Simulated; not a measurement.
# Cs2RbAgF6: a short molecular-dynamics run

Method: DFT PBE, plane waves, PAW, scalar-relativistic, no spin polarisation.

## (1) The system as given

The cell holds 10 atoms (AgCs2F6Rb): a = 6.530 Å, b = 6.530 Å, c = 6.530 Å, α = 60.00°, β = 60.00°, γ = 60.00°.

Coordinates:

```cif
data_structure
_symmetry_space_group_name_H-M 'P 1'
_symmetry_Int_Tables_number 1
_cell_length_a 6.5300
_cell_length_b 6.5300
_cell_length_c 6.5300
_cell_angle_alpha 60.000
_cell_angle_beta 60.000
_cell_angle_gamma 60.000
_cell_volume 196.89
loop_
_atom_site_label
_atom_site_type_symbol
_atom_site_fract_x
_atom_site_fract_y
_atom_site_fract_z
_atom_site_occupancy
F1 F 0.77000 0.23000 0.23000 1
F2 F 0.23000 0.77000 0.23000 1
F3 F 0.23000 0.77000 0.77000 1
F4 F 0.77000 0.23000 0.77000 1
F5 F 0.23000 0.23000 0.77000 1
F6 F 0.77000 0.77000 0.23000 1
Rb1 Rb 0.50000 0.50000 0.50000 1
Ag1 Ag 0.00000 0.00000 0.00000 1
Cs1 Cs 0.25000 0.25000 0.25000 1
Cs2 Cs 0.75000 0.75000 0.75000 1
```

## (2) The run

input.yaml reads:

```yaml
crystal:
  lattice:
    - [0.0, 4.617375, 4.617375]
    - [4.617375, 0.0, 4.617375]
    - [4.617375, 4.617375, 0.0]
  atoms:
    - { symbol: F, position: [0.77, 0.23, 0.23] }
    - { symbol: F, position: [0.23, 0.77, 0.23] }
    - { symbol: F, position: [0.23, 0.77, 0.77] }
    - { symbol: F, position: [0.77, 0.23, 0.77] }
    - { symbol: F, position: [0.23, 0.23, 0.77] }
    - { symbol: F, position: [0.77, 0.77, 0.23] }
    - { symbol: Rb, position: [0.5, 0.5, 0.5] }
    - { symbol: Ag, position: [0.0, 0.0, 0.0] }
    - { symbol: Cs, position: [0.25, 0.25, 0.25] }
    - { symbol: Cs, position: [0.75, 0.75, 0.75] }
  symmetry: { detect: false }
kpoints:
  mp_grid: { grid: [3, 3, 3] }
magnetization:
  spin_polarized: false
scf:
  occupations: { method: gaussian, width: 0.1 }
hamiltonian:
  pseudopotentials: { kind: paw }
  xc: pbe
basis:
  ecutwfc: 420
md:
  timestep: 0.5
  n_steps: 60
  ensemble: nvt_nose_hoover
  temperature: 2000.0
  initial_velocities: maxwell_boltzmann
  seed: 477114
```

Command:

```
dft run input.yaml --threads 2 --pin off --max-ram 2560MiB --backend cpu --events-out ev --progress --plain --runs-dir out
```

What time and memory should one allow on 2 threads of Arm Neoverse V1, shared host?

About 5 min, with a peak of 0.59 GiB.
